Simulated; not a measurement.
# ThAs (PtS type): from the first guess to the electronic structure, part 3 of 3

What volume does ThAs (PtS type) take, and is it a metal or an insulator at this level? The pressure is brought towards zero step by step, and the electronic structure follows. This structure was made by substitution into a known type, so it needn't be the compound's stable form.

DFT PBEsol, scalar-relativistic, plane waves, PAW.

## Step 11: A single point with the electronic structure

File input.yaml:

```yaml
crystal:
  lattice:
    - [4.2337128514, 0.0, 0.0]
    - [0.0, 4.2337128514, 0.0]
    - [0.0, 0.0, 7.6347444976]
  atoms:
    - { symbol: Th, position: [0.0, 0.5, 0.0] }
    - { symbol: Th, position: [0.5, 0.0, 0.5] }
    - { symbol: As, position: [0.0, 0.0, 0.25] }
    - { symbol: As, position: [0.0, 0.0, 0.75] }
basis:
  ecutwfc: 420
  ecutrho_ratio: 4
kpoints:
  mp_grid: { grid: [8, 8, 4] }
  band_path:
    path:
      - [[0.0, 0.0, 0.0], [0.0, 0.5, 0.0], [0.5, 0.5, 0.0], [0.0, 0.0, 0.0], [0.0, 0.0, 0.5], [0.0, 0.5, 0.5], [0.5, 0.5, 0.5], [0.0, 0.0, 0.5]]
      - [[0.0, 0.5, 0.0], [0.0, 0.5, 0.5]]
      - [[0.5, 0.5, 0.0], [0.5, 0.5, 0.5]]
    npoints: 14
hamiltonian:
  xc: pbesol
scf:
  occupations: { method: gaussian, width: 0.05 }
  n_extra_bands: 19
output:
  forces: true
  stress: true
  eigenvalues: true
  populations: true
  hubbard: { sites: [{ species: Th, l: f }] }
  dos: { projected: true, de: 0.02, nscf_kmesh: { grid: [12, 12, 6] } }
  bader: false
```

The log of the run:

```text
Warning: RAYON_NUM_THREADS=4 ignored (pool sized by the plan → 4); use --threads N
Th: projections on atomic orbitals take those of the free atom [Xe 4f14 5d10] 5f0 6s2 6p6 6d2 7s2, of charge +0.00 (hamiltonian.pseudopotentials.projection_atoms); the dataset's partial waves leave at most 9.8e-5 of an orbital's norm unspanned inside its sphere
scf.n_extra_bands = 19 over 27 filled bands (N_el = 54.0): the run solves 46 bands
Engine: dft, aarch64-unknown-linux-gnu
Pseudopotentials: kind: paw
Pseudopotential: Th, paw, valence charge 12, recommended cutoff 420 eV (normal), Th.paw
Pseudopotential: As, paw, valence charge 15, recommended cutoff 420 eV (normal), As.paw
Functional definition: PBEsol
  exchange = pbesol_x
  correlation = pbesol_c
Crystal: 4 atoms, lattice volume = 136.848 Å³
Basis set: ecut = 420 eV, 2657 PW (Γ), exchange–correlation on 60×60×108 points (8 copies of the dense FFT grid, shifted against one another)
Bands: 46, of which v1, the nominal top of the filled ones, is band 27 counted from 1 (26 counted from 0)
Symmetry: 16 space group operations
Space group: P42/mmc (ITA 131), of the structure as read, at distance tolerance 5.2e-5 Å
k-points: 45 of 256
Non-local potential: Th, projectors of the file, l = 0: 3, l = 1: 2, l = 2: 2, l = 3: 3
Non-local potential: As, projectors of the file, l = 0: 2, l = 1: 2, l = 2: 3, l = 3: 1
PAW form: soft (Blöchl's): semilocal exchange-correlation on the pseudo side does not see the compensation charge
PAW frozen core: Th, regenerated for the run's functional, and the local potential with it (the file was generated under x = pbe(κ = 0.804, μ = 0.2195149727645171), c = pbe(β = 0.06672455060314922))
PAW frozen core: As, regenerated for the run's functional, and the local potential with it (the file was generated under x = pbe(κ = 0.804, μ = 0.2195149727645171), c = pbe(β = 0.06672455060314922))
PAW one-centre angular grid: Th, 590 points (default); XC on 64 Gauss nodes
PAW one-centre angular grid: As, 590 points (default); XC on 64 Gauss nodes
Initial density: superposition of atomic densities (neutral atoms: chi_scale 0, normalization atom), corrected by the library's trained network
Initial wavefunctions: pseudopotential atomic-orbital guess
Functional: x = pbesol(κ = 0.804, μ = 0.12345679012345678), c = pbesol(β = 0.046)
SCF iter   1: F=—  HF=-35739.953410 eV  |F-HF|=—  |Δ(HF+E_count)|=         —  Δρ=3.00e-3  dr2=1.78e-2  ethr=1.77e-3  ⟨swp⟩=5.5  Hψ=7236  notcnv=0  defer=35
preconditioner: auto → Kerker (q_TF=auto, 2.337 Å⁻¹)  [metal: Δε(μ)=0.011 eV  Ē_g=5.820 eV  σ=0.050 eV  W_gap=0.13  n_scr=36 (ndim 8)  ℏωp=13.5 eV  f_vac=0.002  D(μ)=3.61/eV (n_scr^D=20)]
SCF iter   2: F=—  HF=-35739.950854 eV  |F-HF|=—  |Δ(HF+E_count)|=   2.56e-3  Δρ=1.85e-3  dr2=7.30e-3  ethr=3.30e-5  ⟨swp⟩=2.4  Hψ=3476  notcnv=0  defer=99
SCF iter   3: F=—  HF=-35739.949933 eV  |F-HF|=—  |Δ(HF+E_count)|=   9.21e-4  Δρ=5.50e-4  dr2=1.02e-3  ethr=1.35e-5  ⟨swp⟩=2.5  Hψ=2279  notcnv=0  defer=99
SCF iter   4: F=—  HF=-35739.949632 eV  |F-HF|=—  |Δ(HF+E_count)|=   3.01e-4  Δρ=2.45e-4  dr2=1.00e-4  ethr=1.88e-6  ⟨swp⟩=2.0  Hψ=2639  notcnv=0  defer=99
SCF iter   5: F=—  HF=-35739.949646 eV  |F-HF|=—  |Δ(HF+E_count)|=   1.36e-5  Δρ=8.50e-5  dr2=1.41e-5  ethr=1.85e-7  ⟨swp⟩=2.3  Hψ=2584  notcnv=0  defer=99
SCF iter   6: F=—  HF=-35739.949652 eV  |F-HF|=—  |Δ(HF+E_count)|=   6.01e-6  Δρ=2.66e-5  dr2=9.12e-7  ethr=2.60e-8  ⟨swp⟩=2.0  Hψ=2651  notcnv=0  defer=103
SCF iter   7: F=-35739.949652 eV  HF=-35739.949652 eV  |F-HF|=3.22e-9  |Δ(HF+E_count)|=   1.66e-7  Δρ=4.54e-6  dr2=3.36e-8  ethr=1.85e-10  ⟨swp⟩=8.2  Hψ=10185  notcnv=0
SCF 1 converged in 7 iterations: F = -35739.949652 eV  dr2 = 3.36e-8
NSCF: frozen V_eff on 129 k-points
NSCF: frozen V_eff on 112 k-points
SCF converged after 7 iterations
Free energy (F): -35739.949652 eV
Harris-Foulkes:  -35739.949652 eV  (|F-HF|=3.22e-9)
Internal energy: -35739.945287 eV  (E = F + TS)
E sigma→0 (E₀):  -35739.947470 eV
Entropy (-TS):   -0.004365 eV (-1.091 meV/atom)
Fermi energy:    10.036834 eV
--- Per-component energies (eV) ---
  E_band       = -608.973338
  E_kinetic    = 656.896272
  E_local      = -5364.152101  (includes V_loc(G=0)·N_el)
  E_nonlocal   = -1016.294727
  E_hartree    = 2629.499455
  E_xc         = -927.927179
  E_vxc        = -512.184623  (∫ρ·V_xc dr)
  E_paw        = -27333.533052  (= ΣΔE_a)
  E_vpaw       = 367.758566  (= ΣTr[D̂ρ^β])
  E_aug_tail   = 0.000013  (compensation charges beyond the density's cutoff)
  E_ewald      = -4386.641483
  E_core_change = 2.207515  (= ΣΔE_core)
  E_smearing   = -0.004365  (= −TS)
  E_closure    = 0.000000  (closes the sum)
  Σ components = -35739.949652   (vs F -35739.949652, Δ=0.00e0)
--- Forces (eV/Å), atoms counted from 1 ---
  atom   1  Th     0.00000000     0.00000000     0.00000000
  atom   2  Th     0.00000000     0.00000000     0.00000000
  atom   3  As     0.00000000     0.00000000     0.00000000
  atom   4  As     0.00000000     0.00000000     0.00000000
  max |Σ_I F_I| component: 1.93e-29 eV/Å
--- Stress (GPa, compression-positive) ---
       -0.019771       0.000000       0.000000
        0.000000      -0.019771       0.000000
        0.000000       0.000000       0.078101
  P = ⅓ Tr σ = 0.0129 GPa (0.129 kbar)
--- Band table (eV; the first three rows and the last of 45) ---
  k-point 0: bands = ["-30.1486", "-30.1429", "-24.9134", "-24.9100", "-24.9043", "-24.9043", "-24.9040", "-24.9040", "-24.9023", "-24.9023", "-24.8866", "-24.8839", "-8.4916", "-8.0649", "-7.9941", "-7.9941", "-7.8547", "-7.8547", "-1.2116", "0.6432", "5.1099", "7.2074", "7.2074", "8.1537", "8.7380", "8.7978", "8.7978", "9.0888", "9.9165", "10.9139", "11.3692", "11.5797", "11.5797", "11.5833", "11.6059", "11.6059", "11.7337", "11.8559", "11.9545", "11.9545", "12.0238", "12.5882", "12.5882", "12.7076", "13.1224", "13.1224"]
  k-point 1: bands = ["-30.1477", "-30.1437", "-24.9129", "-24.9105", "-24.9042", "-24.9042", "-24.9040", "-24.9040", "-24.9025", "-24.9025", "-24.8862", "-24.8843", "-8.4346", "-8.1337", "-7.9903", "-7.9903", "-7.8588", "-7.8588", "-0.9855", "0.2973", "5.5709", "7.2637", "7.2637", "7.8851", "8.3036", "8.7053", "8.7053", "9.0125", "10.3658", "10.5819", "11.3826", "11.5675", "11.5675", "11.5853", "11.5853", "11.6117", "11.6779", "11.7976", "11.9310", "11.9310", "12.3216", "12.3216", "12.5180", "12.8155", "13.2626", "13.6370"]
  k-point 2: bands = ["-30.1457", "-30.1457", "-24.9117", "-24.9117", "-24.9040", "-24.9040", "-24.9039", "-24.9039", "-24.9027", "-24.9027", "-24.8852", "-24.8852", "-8.2901", "-8.2901", "-7.9862", "-7.9862", "-7.8631", "-7.8631", "-0.3970", "-0.3970", "6.6351", "6.6351", "7.3274", "7.3274", "8.6057", "8.6057", "8.6716", "8.6716", "10.4856", "10.4856", "11.5379", "11.5379", "11.5409", "11.5409", "11.5778", "11.5778", "11.6916", "11.6916", "11.9054", "11.9054", "12.2215", "12.2215", "13.0474", "13.0474", "13.1092", "13.1092"]
  k-point 44: bands = ["-30.1286", "-30.1286", "-24.9118", "-24.9118", "-24.9044", "-24.9044", "-24.9037", "-24.9037", "-24.8986", "-24.8986", "-24.8852", "-24.8852", "-8.4737", "-8.4737", "-8.1029", "-8.1029", "-8.0901", "-8.0901", "0.0296", "0.0296", "6.7058", "6.7058", "7.1092", "7.1092", "8.1475", "8.1475", "9.7977", "9.7977", "11.2723", "11.2723", "11.3666", "11.3666", "11.4829", "11.4829", "11.7932", "11.7932", "11.8610", "11.8610", "11.9530", "11.9530", "12.0997", "12.0997", "13.0880", "13.0880", "13.4872", "13.4872"]
--- Löwdin populations: 4 sites ---
  site symbol       q [e]
     0     Th     11.6758
     1     Th     11.6758
     2     As     15.2816
     3     As     15.2816
  spilling = 0.001579 (of n_electrons = 54.000000)
--- Occupation matrices: 2 shells (Löwdin-built; ε = 2.00e-2, provisional) ---
  Th0 f_5F: site group D2h (mmm)
  Th0 f_5F -      Tr n = 0.2707  λ = 0.005 0.011 0.025 0.028 0.039 0.073 0.090  [5× xz2 0.20 B3u(0.40) | 2× yz2 0.50 B2u(0.50)]
  Th1 f_5F: site group D2h (mmm)
  Th1 f_5F -      Tr n = 0.2707  λ = 0.005 0.011 0.025 0.028 0.039 0.073 0.090  [5× yz2 0.20 B3u(0.40) | 2× xz2 0.50 B2u(0.50)]
  Tr n, λ and their labels are of the run-group-symmetrised matrices; stabiliser: 32 of 32 elements of G0×{1,Θ} (closed), max defect 2.0e-16 at τ = 4.2e-3
```

Wall time 19 s (4 threads of an Arm CPU, shared host); peak memory 0.8 GiB.

In short: volume 34.212 Å³/atom, pressure 0.01 GPa, a metal on this mesh.

From the band file, the three levels under and over the Fermi level at the path's corners (eV, zero at the Fermi level):

```csv
point,filled,empty
Γ,-1.24 -0.95 -0.12,0.88 1.33 1.54
X,-1.84 -1.59 -0.68,0.56 1.07 1.08
M,-1.64 -1.39 -0.98,0.67 0.67 1.02
Z,-1.43 -1.36 -1.36,0.45 0.45 1.50
R,-1.48 -1.08 -0.63,0.98 1.05 1.07
A,-1.89 -0.24 -0.24,1.24 1.24 1.33
```

Bands that cross the Fermi level on the path (counted from 0), with the number of crossings: 26: 8, 27: 7, 28: 3.

The density of states, summed over windows 1 eV wide (Fermi level at zero):

```
from  to  total  Th 5f  Th 6d  As 4p
  -7  -6   0.00   0.00   0.00   0.00
  -6  -5   0.00   0.00   0.00   0.00
  -5  -4   0.25   0.00   0.07   0.13
  -4  -3   3.35   0.08   0.92   1.83
  -3  -2   4.90   0.21   1.57   2.82
  -2  -1   3.58   0.57   0.69   2.08
  -1   0   1.90   0.16   1.28   0.14
   0   1   4.56   1.73   2.22   0.15
   1   2  19.48  16.21   2.56   0.15
```

Below -7 eV the file holds 2.0 more states, down to its end at -10 eV.

## Step 12: Results

The summary covers parts 1 to 3. Changes of volume or cell count from the first structure of part 1.

```
                 quantity                                                                      value
              space group                                                         P4_2/mmc (No. 131)
        conventional cell  a = 4.234 Å, b = 4.234 Å, c = 7.635 Å, α = 90.00°, β = 90.00°, γ = 90.00°
                   volume                                                             34.212 Å³/atom
                 pressure                                                                   0.01 GPa
                      gap                                                               none (metal)
states at the Fermi level                                                        2.3 per eV per cell
```

In words: Over the 8 runs shown the cell moved from 38.90 to 34.21 Å³/atom, a change of -12.1 %, where the pressure is zero within 0.01 GPa. Relaxing shape and atoms at fixed volume gained 196 meV/atom in step 3. The shape changed strongly (edges by -15, -15, +23 %), so the end may no longer be the structure type named at the start. It comes out metallic; the largest share of the states at the Fermi level is Th 6d (69 % of the projected weight). Spin–orbit coupling is left out, though the cell holds Th; in elements this heavy it can shift levels and gaps by tenths of an eV.
